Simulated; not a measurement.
Task: a single point from an input written key by key of C3H8NOSi, SMILES [O][SiH]1CCCN1, with the Python package of the program (0.2.0). Give the script and its output. Use: Hartree-Fock, cc-pVDZ basis, multiplicity 2.

The script reads `input.yaml`:
```yaml
crystal:
  periodic: [false, false, false]
  atoms:
    - { symbol: O, position_ang: [2.4886, -1.0417, -0.6749] }
    - { symbol: Si, position_ang: [1.2516, -0.678, 0.458] }
    - { symbol: C, position_ang: [0.6761, 1.0548, 0.2571] }
    - { symbol: C, position_ang: [-0.6645, 0.8733, -0.4397] }
    - { symbol: C, position_ang: [-1.2763, -0.4702, -0.0007] }
    - { symbol: "N", position_ang: [-0.2557, -1.5237, 0.0217] }
    - { symbol: H, position_ang: [1.6636, -0.9747, 1.8377] }
    - { symbol: H, position_ang: [0.5357, 1.5159, 1.2578] }
    - { symbol: H, position_ang: [1.3803, 1.6544, -0.3573] }
    - { symbol: H, position_ang: [-1.3493, 1.7129, -0.1927] }
    - { symbol: H, position_ang: [-0.5093, 0.858, -1.5414] }
    - { symbol: H, position_ang: [-1.7059, -0.3627, 1.0197] }
    - { symbol: H, position_ang: [-2.1051, -0.7522, -0.6868] }
    - { symbol: H, position_ang: [-0.1297, -1.8663, -0.9586] }
magnetization:
  spin_polarized: true
  initial_magnetization: 1
basis:
  gaussian: { orbitals: cc-pVDZ }
hamiltonian:
  xc: hf
output:
  forces: true
```

`c3h8nosi_deck.py`
```python
"""Run C3H8NOSi from an input written out key by key."""

import dft
import numpy as np


def main() -> None:
    session = dft.Session.from_deck("input.yaml")
    data = session.plan(threads=1).execute().report

    print(f"E = {data['free_energy_ev']:.6f} eV = {data['free_energy_ev'] / 27.211386246:.7f} Ha")
    print("converged:", data["converged"], " doubts:", data["published_state_doubts"] or "none")
    symbols = ["O", "Si", "C", "C", "C", "N", "H", "H", "H", "H", "H", "H", "H", "H"]
    state = data["mean_field"]["state"]
    print(f"mean field: {state['energy']['hartree']:.7f} Ha, <S^2> = {abs(state['spin_squared']):.4f}, stability: {state.get('stability', {}).get('kind')}")

    forces = np.array(data["forces_ev_ang"])
    print("largest force", round(float(np.linalg.norm(forces, axis=1).max()), 4), "eV/A, rms", round(float(np.sqrt((forces ** 2).mean())), 4))
    charges = data["charge_distribution"]
    dipole = np.array(charges["dipole_moment_e_ang"]) * 4.803205
    print("dipole (D): {:.3f} {:.3f} {:.3f}, length {:.3f}".format(*dipole, np.linalg.norm(dipole)))
    print("atom  Mulliken   Lowdin")
    for symbol, m, l in zip(symbols, charges["mulliken_charges_e"], charges["lowdin_charges_e"]):
        print(f"{symbol:4s} {m:9.3f} {l:8.3f}")


if __name__ == "__main__":
    main()
```

Output of `python c3h8nosi_deck.py`:
```text
E = -14599.343968 eV = -536.5159950 Ha
converged: True  doubts: none
mean field: -536.5159950 Ha, <S^2> = 0.7559, stability: minimum
largest force 1.8387 eV/A, rms 0.5967
dipole (D): -1.269 1.602 0.035, length 2.044
atom  Mulliken   Lowdin
O       -0.392   -0.001
Si       0.928    0.097
C       -0.291   -0.086
C       -0.073   -0.045
C        0.092   -0.053
N       -0.525    0.051
H       -0.139   -0.083
H        0.061    0.031
H        0.063    0.030
H        0.034    0.014
H        0.035    0.018
H        0.040    0.008
H        0.040    0.007
H        0.127    0.012
```

Total energies depend on the basis set; only differences at equal settings carry meaning. The geometry is a force-field or estimated start, not a minimum of this method, and the basis set is short of its limit. The run takes the species as open-shell (spin multiplicity 2), which needn't be its ground state. The Löwdin charges here are taken after orthogonalising the functions within each atom; they differ from plain Löwdin charges, and their signs can be unphysical. Finished in 20 s on 1 thread of Arm Neoverse V2, with other jobs on the host, peak memory 0.48 GiB.
